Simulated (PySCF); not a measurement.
# IF: spin, charge, geometry and surroundings, part 4 of 4

PySCF 2.14.0; each run moves one setting of the base script, with the edits that it forces. The steps go on from the part before.

### 6 Bond 1.79 Å

Edit 4 changes bond length: 1.925 Å → 1.79 Å.

Input file input.py:

```python
from pyscf import gto, scf
from pyscf.geomopt.geometric_solver import optimize

mol = gto.M(
    atom='I 0 0 0; F 0 0 1.79',
    basis='def2-svpd',
    ecp={'I': 'def2-svpd'},
    charge=0,
    spin=0,
    verbose=4,
)
mf = scf.RHF(mol)
mf.kernel()
mol_eq = optimize(mf, maxsteps=30)
print('optimised geometry (angstrom)')
print(mol_eq.tostring('raw'))
print('orbital energies (hartree):', mf.mo_energy[..., max(0, mol.nelec[1]-3):mol.nelec[0]+3].round(4))
```

Run with:

```
$ OMP_NUM_THREADS=1 python input.py
```

What it wrote:

```text
[... 11 set-up lines left out, the same as in an earlier log ...]
[INPUT]  2 F      0.000000000000   0.000000000000   1.790000000000 AA    0.000000000000   0.000000000000   3.382609762971 Bohr   0.0
[... 1 set-up line left out, the same as in an earlier log ...]
nuclear repulsion = 66.5166885234637
[... 22 set-up lines left out, the same as in an earlier log ...]
init E= -363.746246238687
  HOMO = -1.09042179164095  LUMO = -0.877289444622193  gap/eV = 5.79963
cycle= 1 E= -395.18616890859  delta_E= -31.4  |g|=  2.1  |ddm|= 7.83
  HOMO = -0.173127093093531  LUMO = 0.0564449381245673  gap/eV = 6.24697
cycle= 2 E= -395.851845193741  delta_E= -0.666  |g|= 0.864  |ddm|= 4.57
  HOMO = -0.374474547568336  LUMO = 0.0207551857250152  gap/eV = 10.75475
cycle= 3 E= -395.95058121218  delta_E= -0.0987  |g|= 0.157  |ddm|= 0.835
  HOMO = -0.393103418941261  LUMO = 0.0108086294042238  gap/eV = 10.99101
cycle= 4 E= -395.955682635715  delta_E= -0.0051  |g|= 0.0667  |ddm|= 0.146
  HOMO = -0.394313211529804  LUMO = 0.0133931639876188  gap/eV = 11.09426
cycle= 5 E= -395.9566867775  delta_E= -0.001  |g|= 0.0157  |ddm|= 0.0504
  HOMO = -0.395304723853373  LUMO = 0.0133058847612801  gap/eV = 11.11886
cycle= 6 E= -395.956904814577  delta_E= -0.000218  |g|= 0.00272  |ddm|= 0.0431
  HOMO = -0.39521474232868  LUMO = 0.0131639726389885  gap/eV = 11.11255
cycle= 7 E= -395.956909512619  delta_E= -4.7e-06  |g|= 0.000469  |ddm|= 0.00648
  HOMO = -0.395264277244573  LUMO = 0.0131324423321857  gap/eV = 11.11304
cycle= 8 E= -395.95690961147  delta_E= -9.89e-08  |g|= 5.51e-05  |ddm|= 0.00116
  HOMO = -0.395275734898264  LUMO = 0.0131230518481722  gap/eV = 11.11310
cycle= 9 E= -395.956909612837  delta_E= -1.37e-09  |g|= 7.03e-06  |ddm|= 0.000145
  HOMO = -0.395274813343607  LUMO = 0.0131231722350194  gap/eV = 11.11308
cycle= 10 E= -395.956909612855  delta_E= -1.84e-11  |g|= 1.11e-06  |ddm|= 1.26e-05
  HOMO = -0.395274843093282  LUMO = 0.0131231932704665  gap/eV = 11.11308
Extra cycle  E= -395.956909612856  delta_E= -9.09e-13  |g|= 4.08e-07  |ddm|= 2.08e-06
converged SCF energy = -395.956909612856
Create scanner for <class 'pyscf.grad.rhf.Gradients'>
Create scanner for <class 'pyscf.scf.hf.RHF'>
input.py

Current date and time:

#|     Arguments passed to driver run_optimizer():      |#
logIni                    <dir>
maxiter                   30
----------------------------------------------------------
Custom engine selected.
Bonds will be generated from interatomic distances less than 1.20 times sum of covalent radii
6 internal coordinates being used (instead of 6 Cartesians)
Internal coordinate system (atoms numbered from 1):
Distance 1-2
Translation-X 1-2
Translation-Y 1-2
Translation-Z 1-2
Rotation-A 1-2
Rotation-B 1-2
Rotation-C 1-2
> ===== Optimization Info: ====
> Job type: Energy minimization
> Maximum number of optimization cycles: 30
> Initial / maximum trust radius (Angstrom): 0.100 / 0.300
> Convergence Criteria:
> Will converge when all 5 criteria are reached:
>  |Delta-E| < 1.00e-06
>  RMS-Grad  < 3.00e-04
>  Max-Grad  < 4.50e-04
>  RMS-Disp  < 1.20e-03
>  Max-Disp  < 1.80e-03
> === End Optimization Info ===

Geometry optimization cycle 1
Cartesian coordinates (Angstrom)
 Atom        New coordinates             dX        dY        dZ
   I   0.000000   0.000000   0.000000    0.000000  0.000000  0.000000
   F   0.000000   0.000000   1.790000    0.000000  0.000000  0.000000

WARN: Mole.unit (angstrom) is changed to Bohr

New geometry
   1 I      0.000000000000   0.000000000000   0.000000000000 AA    0.000000000000   0.000000000000   0.000000000000 Bohr
   2 F      0.000000000000   0.000000000000   1.790000000000 AA    0.000000000000   0.000000000000   3.382609762971 Bohr

******** <class 'pyscf.scf.hf.RHF_Scanner'> ********
method = RHF_Scanner
initial guess = minao
damping factor = 0
level_shift factor = 0
DIIS = <class 'pyscf.scf.diis.CDIIS'>
diis_start_cycle = 1
diis_space = 8
diis_damp = 0
SCF conv_tol = 1e-09
SCF conv_tol_grad = None
SCF max_cycles = 50
direct_scf = True
direct_scf_tol = 1e-13
Set gradient conv threshold to 3.16228e-05
init E= -395.956909612856
  HOMO = -0.39527480690271  LUMO = 0.0131232193137301  gap/eV = 11.11308
cycle= 1 E= -395.956909612857  delta_E= -9.09e-13  |g|= 1.99e-07  |ddm|= 6.82e-07
  HOMO = -0.395274807066196  LUMO = 0.0131232277623923  gap/eV = 11.11308
Extra cycle  E= -395.956909612857  delta_E= 5.68e-14  |g|= 1.24e-07  |ddm|= 2.46e-07
converged SCF energy = -395.956909612857

******** <class 'pyscf.grad.rhf.Gradients_Scanner'> for <class 'pyscf.scf.hf.RHF_Scanner'> ********
unit = Eh/Bohr
--------------- RHF_Scanner gradients ---------------
         x                y                z
0 I    -0.0000000000    -0.0000000000     0.0942252129
1 F     0.0000000000     0.0000000000    -0.0942252129
----------------------------------------------
cycle 1: E = -395.956909613  dE = -395.957  norm(grad) = 0.133255
Step    0 : Gradient = 9.423e-02/9.423e-02 (rms/max) Energy = -395.9569096129
Hessian Eigenvalues: 5.00000e-02 5.00000e-02 5.00000e-02 ... 5.00000e-02 5.00000e-02 2.69205e-01

Geometry optimization cycle 2
Cartesian coordinates (Angstrom)
 Atom        New coordinates             dX        dY        dZ
   I   0.000000   0.000000  -0.092609    0.000000  0.000000 -0.092609
   F  -0.000000  -0.000000   1.882609   -0.000000 -0.000000  0.092609
New geometry
   1 I      0.000000000000   0.000000000000  -0.092609397307 AA    0.000000000000   0.000000000000  -0.175006397471 Bohr
   2 F     -0.000000000000  -0.000000000000   1.882609397307 AA   -0.000000000000  -0.000000000000   3.557616160442 Bohr

******** <class 'pyscf.scf.hf.RHF_Scanner'> ********
method = RHF_Scanner
initial guess = minao
damping factor = 0
level_shift factor = 0
DIIS = <class 'pyscf.scf.diis.CDIIS'>
diis_start_cycle = 1
diis_space = 8
diis_damp = 0
SCF conv_tol = 1e-09
SCF conv_tol_grad = None
SCF max_cycles = 50
direct_scf = True
direct_scf_tol = 1e-13
Set gradient conv threshold to 3.16228e-05
init E= -395.982262164608
  HOMO = -0.39886967736855  LUMO = -0.00195999431179672  gap/eV = 10.80046
cycle= 1 E= -395.964375615056  delta_E= 0.0179  |g|= 0.0625  |ddm|= 0.277
  HOMO = -0.414013122140431  LUMO = -0.0235699853871871  gap/eV = 10.62450
cycle= 2 E= -395.965023041978  delta_E= -0.000647  |g|= 0.0274  |ddm|= 0.0828
  HOMO = -0.412242443441935  LUMO = -0.0205940852283462  gap/eV = 10.65729
cycle= 3 E= -395.96516100461  delta_E= -0.000138  |g|= 0.00967  |ddm|= 0.0207
  HOMO = -0.411164006796541  LUMO = -0.0200477271252133  gap/eV = 10.64282
cycle= 4 E= -395.965182123941  delta_E= -2.11e-05  |g|= 0.00236  |ddm|= 0.00851
  HOMO = -0.411066191173066  LUMO = -0.0200119324996777  gap/eV = 10.64113
cycle= 5 E= -395.965186324861  delta_E= -4.2e-06  |g|= 0.000743  |ddm|= 0.00473
  HOMO = -0.411074351327309  LUMO = -0.0200256880756875  gap/eV = 10.64098
cycle= 6 E= -395.965186829084  delta_E= -5.04e-07  |g|= 0.000168  |ddm|= 0.00181
  HOMO = -0.411041030034959  LUMO = -0.0199991940336339  gap/eV = 10.64079
cycle= 7 E= -395.965186854876  delta_E= -2.58e-08  |g|= 2.39e-05  |ddm|= 0.000526
  HOMO = -0.411044790747192  LUMO = -0.02000170265433  gap/eV = 10.64082
cycle= 8 E= -395.96518685517  delta_E= -2.94e-10  |g|= 5.68e-06  |ddm|= 5.3e-05
  HOMO = -0.411043139676181  LUMO = -0.0200005939159205  gap/eV = 10.64081
Extra cycle  E= -395.965186855184  delta_E= -1.43e-11  |g|= 1.9e-06  |ddm|= 1.07e-05
converged SCF energy = -395.965186855184

******** <class 'pyscf.grad.rhf.Gradients_Scanner'> for <class 'pyscf.scf.hf.RHF_Scanner'> ********
unit = Eh/Bohr
--------------- RHF_Scanner gradients ---------------
         x                y                z
0 I     0.0000000000     0.0000000000    -0.0291176933
1 F    -0.0000000000    -0.0000000000     0.0291176933
----------------------------------------------
cycle 2: E = -395.965186855  dE = -0.00827724  norm(grad) = 0.0411786
Step    1 : Displace = 9.261e-02/9.261e-02 (rms/max) Trust = 1.000e-01 (=) Grad = 2.912e-02/2.912e-02 (rms/max) E (change) = -395.9651868552 (-8.277e-03) Quality = 0.502
Hessian Eigenvalues: 5.00000e-02 5.00000e-02 5.00000e-02 ... 5.00000e-02 5.00000e-02 3.52395e-01

Geometry optimization cycle 3
Cartesian coordinates (Angstrom)
 Atom        New coordinates             dX        dY        dZ
   I   0.000000   0.000000  -0.070747    0.000000 -0.000000  0.021862
   F  -0.000000  -0.000000   1.860747   -0.000000  0.000000 -0.021862
New geometry
   1 I      0.000000000000   0.000000000000  -0.070746996716 AA    0.000000000000   0.000000000000  -0.133692447928 Bohr
   2 F     -0.000000000000  -0.000000000000   1.860746996715 AA   -0.000000000000  -0.000000000000   3.516302210898 Bohr

******** <class 'pyscf.scf.hf.RHF_Scanner'> ********
method = RHF_Scanner
initial guess = minao
damping factor = 0
level_shift factor = 0
DIIS = <class 'pyscf.scf.diis.CDIIS'>
diis_start_cycle = 1
diis_space = 8
diis_damp = 0
SCF conv_tol = 1e-09
SCF conv_tol_grad = None
SCF max_cycles = 50
direct_scf = True
direct_scf_tol = 1e-13
Set gradient conv threshold to 3.16228e-05
init E= -395.973361824751
  HOMO = -0.408171284912883  LUMO = -0.0136773196345708  gap/eV = 10.73473
cycle= 1 E= -395.966758048026  delta_E= 0.0066  |g|= 0.0119  |ddm|= 0.0558
  HOMO = -0.407239156249255  LUMO = -0.0113288521158132  gap/eV = 10.77327
cycle= 2 E= -395.966787926386  delta_E= -2.99e-05  |g|= 0.00356  |ddm|= 0.0154
  HOMO = -0.407383242883533  LUMO = -0.011648286815479  gap/eV = 10.76850
cycle= 3 E= -395.966791080512  delta_E= -3.15e-06  |g|= 0.00161  |ddm|= 0.00346
  HOMO = -0.407503375717834  LUMO = -0.0116744787551077  gap/eV = 10.77105
cycle= 4 E= -395.966791722965  delta_E= -6.42e-07  |g|= 0.000489  |ddm|= 0.00153
  HOMO = -0.407530342088182  LUMO = -0.0116914744678951  gap/eV = 10.77132
cycle= 5 E= -395.966791885543  delta_E= -1.63e-07  |g|= 0.000144  |ddm|= 0.000915
  HOMO = -0.40752419853468  LUMO = -0.0116882846003428  gap/eV = 10.77124
cycle= 6 E= -395.96679190365  delta_E= -1.81e-08  |g|= 3.38e-05  |ddm|= 0.00034
  HOMO = -0.407532667101586  LUMO = -0.0116945415361585  gap/eV = 10.77130
cycle= 7 E= -395.96679190448  delta_E= -8.3e-10  |g|= 7.92e-06  |ddm|= 8.97e-05
  HOMO = -0.407531782232294  LUMO = -0.0116938662724273  gap/eV = 10.77130
Extra cycle  E= -395.966791904509  delta_E= -2.96e-11  |g|= 3.05e-06  |ddm|= 1.37e-05
converged SCF energy = -395.966791904509

******** <class 'pyscf.grad.rhf.Gradients_Scanner'> for <class 'pyscf.scf.hf.RHF_Scanner'> ********
unit = Eh/Bohr
--------------- RHF_Scanner gradients ---------------
         x                y                z
0 I     0.0000000000     0.0000000000    -0.0090005801
1 F    -0.0000000000    -0.0000000000     0.0090005801
----------------------------------------------
cycle 3: E = -395.966791905  dE = -0.00160505  norm(grad) = 0.0127287
Step    2 : Displace = 2.186e-02/2.186e-02 (rms/max) Trust = 1.000e-01 (=) Grad = 9.001e-03/9.001e-03 (rms/max) E (change) = -395.9667919045 (-1.605e-03) Quality = 1.334
Hessian Eigenvalues: 5.00000e-02 5.00000e-02 5.00000e-02 ... 5.00000e-02 5.00000e-02 2.43466e-01

Geometry optimization cycle 4
Cartesian coordinates (Angstrom)
 Atom        New coordinates             dX        dY        dZ
   I   0.000000  -0.000000  -0.060966   -0.000000 -0.000000  0.009781
   F  -0.000000   0.000000   1.850966    0.000000  0.000000 -0.009781
New geometry
   1 I      0.000000000000  -0.000000000000  -0.060965559051 AA    0.000000000000  -0.000000000000  -0.115208209638 Bohr
   2 F     -0.000000000000   0.000000000000   1.850965559050 AA   -0.000000000000   0.000000000000   3.497817972608 Bohr

******** <class 'pyscf.scf.hf.RHF_Scanner'> ********
method = RHF_Scanner
initial guess = minao
damping factor = 0
level_shift factor = 0
DIIS = <class 'pyscf.scf.diis.CDIIS'>
diis_start_cycle = 1
diis_space = 8
diis_damp = 0
SCF conv_tol = 1e-09
SCF conv_tol_grad = None
SCF max_cycles = 50
direct_scf = True
direct_scf_tol = 1e-13
Set gradient conv threshold to 3.16228e-05
init E= -395.969509350202
  HOMO = -0.406430479023818  LUMO = -0.00916568939431173  gap/eV = 10.81013
cycle= 1 E= -395.966926206159  delta_E= 0.00258  |g|= 0.00566  |ddm|= 0.0266
  HOMO = -0.405752311294752  LUMO = -0.0078359274662283  gap/eV = 10.82786
cycle= 2 E= -395.966932551994  delta_E= -6.35e-06  |g|= 0.00188  |ddm|= 0.00742
  HOMO = -0.405846180646715  LUMO = -0.00801553638926222  gap/eV = 10.82552
cycle= 3 E= -395.966933329936  delta_E= -7.78e-07  |g|= 0.000823  |ddm|= 0.00169
  HOMO = -0.405907222843856  LUMO = -0.00803385609339102  gap/eV = 10.82669
cycle= 4 E= -395.966933487917  delta_E= -1.58e-07  |g|= 0.000223  |ddm|= 0.000741
  HOMO = -0.405919916942411  LUMO = -0.00804006508777988  gap/eV = 10.82686
cycle= 5 E= -395.9669335239  delta_E= -3.6e-08  |g|= 6.51e-05  |ddm|= 0.000446
  HOMO = -0.40591693754634  LUMO = -0.0080385657029467  gap/eV = 10.82682
cycle= 6 E= -395.966933527641  delta_E= -3.74e-09  |g|= 1.45e-05  |ddm|= 0.000157
  HOMO = -0.405920659954584  LUMO = -0.00804126475568268  gap/eV = 10.82685
cycle= 7 E= -395.9669335278  delta_E= -1.59e-10  |g|= 3.47e-06  |ddm|= 3.99e-05
  HOMO = -0.405920099852296  LUMO = -0.00804088385559609  gap/eV = 10.82684
Extra cycle  E= -395.966933527805  delta_E= -5e-12  |g|= 1.25e-06  |ddm|= 5.89e-06
converged SCF energy = -395.966933527805

******** <class 'pyscf.grad.rhf.Gradients_Scanner'> for <class 'pyscf.scf.hf.RHF_Scanner'> ********
unit = Eh/Bohr
--------------- RHF_Scanner gradients ---------------
         x                y                z
0 I    -0.0000000000    -0.0000000000     0.0015054338
1 F     0.0000000000     0.0000000000    -0.0015054338
----------------------------------------------
cycle 4: E = -395.966933528  dE = -0.000141623  norm(grad) = 0.002129
Step    3 : Displace = 9.781e-03/9.781e-03 (rms/max) Trust = 1.414e-01 (+) Grad = 1.505e-03/1.505e-03 (rms/max) E (change) = -395.9669335278 (-1.416e-04) Quality = 0.851
Hessian Eigenvalues: 5.00000e-02 5.00000e-02 5.00000e-02 ... 5.00000e-02 5.00000e-02 2.84188e-01

Geometry optimization cycle 5
Cartesian coordinates (Angstrom)
 Atom        New coordinates             dX        dY        dZ
   I   0.000000   0.000000  -0.062367    0.000000  0.000000 -0.001402
   F  -0.000000  -0.000000   1.852367   -0.000000 -0.000000  0.001402
New geometry
   1 I      0.000000000000   0.000000000000  -0.062367166416 AA    0.000000000000   0.000000000000  -0.117856863691 Bohr
   2 F     -0.000000000000  -0.000000000000   1.852367166415 AA   -0.000000000000  -0.000000000000   3.500466626661 Bohr

******** <class 'pyscf.scf.hf.RHF_Scanner'> ********
method = RHF_Scanner
initial guess = minao
damping factor = 0
level_shift factor = 0
DIIS = <class 'pyscf.scf.diis.CDIIS'>
diis_start_cycle = 1
diis_space = 8
diis_damp = 0
SCF conv_tol = 1e-09
SCF conv_tol_grad = None
SCF max_cycles = 50
direct_scf = True
direct_scf_tol = 1e-13
Set gradient conv threshold to 3.16228e-05
init E= -395.966626256524
  HOMO = -0.406066296704609  LUMO = -0.00838672569994259  gap/eV = 10.82141
cycle= 1 E= -395.966937187539  delta_E= -0.000311  |g|= 0.000828  |ddm|= 0.00387
  HOMO = -0.406179440450548  LUMO = -0.00859360679987375  gap/eV = 10.81886
cycle= 2 E= -395.966937320001  delta_E= -1.32e-07  |g|= 0.000285  |ddm|= 0.00109
  HOMO = -0.406164184077405  LUMO = -0.0085656231894653  gap/eV = 10.81921
cycle= 3 E= -395.966937337352  delta_E= -1.74e-08  |g|= 0.000123  |ddm|= 0.00025
  HOMO = -0.406154777530284  LUMO = -0.00856250586911855  gap/eV = 10.81904
cycle= 4 E= -395.966937340815  delta_E= -3.46e-09  |g|= 3.22e-05  |ddm|= 0.000109
  HOMO = -0.406152989269189  LUMO = -0.00856168525563916  gap/eV = 10.81901
cycle= 5 E= -395.966937341577  delta_E= -7.61e-10  |g|= 9.46e-06  |ddm|= 6.52e-05
  HOMO = -0.406153331902423  LUMO = -0.00856191805002737  gap/eV = 10.81901
Extra cycle  E= -395.966937341636  delta_E= -5.92e-11  |g|= 4.69e-06  |ddm|= 1.36e-05
converged SCF energy = -395.966937341636

******** <class 'pyscf.grad.rhf.Gradients_Scanner'> for <class 'pyscf.scf.hf.RHF_Scanner'> ********
unit = Eh/Bohr
--------------- RHF_Scanner gradients ---------------
         x                y                z
0 I    -0.0000000000    -0.0000000000    -0.0000623292
1 F     0.0000000000     0.0000000000     0.0000623292
----------------------------------------------
cycle 5: E = -395.966937342  dE = -3.81383e-06  norm(grad) = 8.81468e-05
Step    4 : Displace = 1.402e-03/1.402e-03 (rms/max) Trust = 2.000e-01 (+) Grad = 6.233e-05/6.233e-05 (rms/max) E (change) = -395.9669373416 (-3.814e-06) Quality = 0.956
Hessian Eigenvalues: 5.00000e-02 5.00000e-02 5.00000e-02 ... 5.00000e-02 5.00000e-02 2.95955e-01

Geometry optimization cycle 6
Cartesian coordinates (Angstrom)
 Atom        New coordinates             dX        dY        dZ
   I   0.000000   0.000000  -0.062311    0.000000  0.000000  0.000056
   F  -0.000000  -0.000000   1.852311   -0.000000 -0.000000 -0.000056
New geometry
   1 I      0.000000000000   0.000000000000  -0.062311443052 AA    0.000000000000   0.000000000000  -0.117751561796 Bohr
   2 F     -0.000000000000  -0.000000000000   1.852311443052 AA   -0.000000000000  -0.000000000000   3.500361324766 Bohr

******** <class 'pyscf.scf.hf.RHF_Scanner'> ********
method = RHF_Scanner
initial guess = minao
damping factor = 0
level_shift factor = 0
DIIS = <class 'pyscf.scf.diis.CDIIS'>
diis_start_cycle = 1
diis_space = 8
diis_damp = 0
SCF conv_tol = 1e-09
SCF conv_tol_grad = None
SCF max_cycles = 50
direct_scf = True
direct_scf_tol = 1e-13
Set gradient conv threshold to 3.16228e-05
init E= -395.966950026991
  HOMO = -0.406147262122561  LUMO = -0.00854783548079752  gap/eV = 10.81923
cycle= 1 E= -395.966937347973  delta_E= 1.27e-05  |g|= 3.16e-05  |ddm|= 0.000153
  HOMO = -0.406142749466334  LUMO = -0.00853968499401603  gap/eV = 10.81933
cycle= 2 E= -395.966937348167  delta_E= -1.94e-10  |g|= 1.05e-05  |ddm|= 4.24e-05
  HOMO = -0.406143471239619  LUMO = -0.00854100261453539  gap/eV = 10.81931
Extra cycle  E= -395.966937348184  delta_E= -1.67e-11  |g|= 7.19e-06  |ddm|= 1.16e-05
converged SCF energy = -395.966937348184

******** <class 'pyscf.grad.rhf.Gradients_Scanner'> for <class 'pyscf.scf.hf.RHF_Scanner'> ********
unit = Eh/Bohr
--------------- RHF_Scanner gradients ---------------
         x                y                z
0 I     0.0000000000     0.0000000000    -0.0000001735
1 F    -0.0000000000    -0.0000000000     0.0000001735
----------------------------------------------
cycle 6: E = -395.966937348  dE = -6.54751e-09  norm(grad) = 2.45394e-07
Step    5 : Displace = 5.572e-05/5.572e-05 (rms/max) Trust = 2.828e-01 (+) Grad = 1.735e-07/1.735e-07 (rms/max) E (change) = -395.9669373482 (-6.548e-09) Quality = 0.998
Hessian Eigenvalues: 5.00000e-02 5.00000e-02 5.00000e-02 ... 5.00000e-02 5.00000e-02 2.95955e-01
Converged! =D

    #| If this code has benefited your research, please support us by citing: |#
    #| Wang, L.-P.; Song, C.C. (2016) "Geometry optimization made simple with |#
    #| translation and rotation coordinates", J. Chem, Phys. 144, 214108.     |#
    #|                                     |#
optimised geometry (angstrom)
I           0.00000000        0.00000000       -0.06231144
F          -0.00000000       -0.00000000        1.85231144
orbital energies (hartree): [-0.6599 -0.3953 -0.3953  0.0131  0.0852  0.0852]
```

Wall time 9.6 s (1 thread of Arm Neoverse V2, shared host).

Result: at the starting geometry E(SCF) = -395.956910 Eh (+0.2714 eV from the base), 10 cycles, optimised bond 1.915 Å in 6 steps; the optimisation lowers the energy by 0.273 eV.

Along the way:

| step | energy from step 1 (hartree) |
| --- | --- |
| 1 | 0.000000 |
| 2 | -0.008277 |
| 3 | -0.009882 |
| 4 | -0.010024 |
| 5 | -0.010028 |
| 6 | -0.010028 |

The bond:

| bond | before (Å) | after (Å) | change (Å) |
| --- | --- | --- | --- |
| I1–F2 | 1.790 | 1.915 | +0.125 |

### 7 Side by side

The summary covers parts 1 to 4.

| run | E(SCF) (hartree) | from base (eV) | cycles | gap, α spin (eV) | after the SCF |
| --- | --- | --- | --- | --- | --- |
| base | -395.966882 | 0 | 10 | 10.79 | bond 1.915 Å, -0.002 eV |
| quintet (UHF) | -395.655175 | +8.4820 | 17 | 4.36 | bond 5.698 Å, -1.084 eV |
| triplet (UHF) | -395.901592 | +1.7766 | 14 | 11.29 | bond 4.053 Å, -1.056 eV |
| bond 1.867 Å | -395.965650 | +0.0335 | 10 | 10.94 | bond 1.915 Å, -0.035 eV |
| bond 1.79 Å | -395.956910 | +0.2714 | 10 | 11.11 | bond 1.915 Å, -0.273 eV |

SCF columns refer to the geometry typed in the script.

**Reading.** The largest comparable shift of the SCF energy, +8.482 eV, comes with the run “quintet (UHF)”. The quintet solution found lies 8.48 eV above the base singlet at this geometry and level. The triplet solution found lies 1.78 eV above the base singlet at this geometry and level. The dearest run is “triplet (UHF)”, at 24 s against 6.6 s.
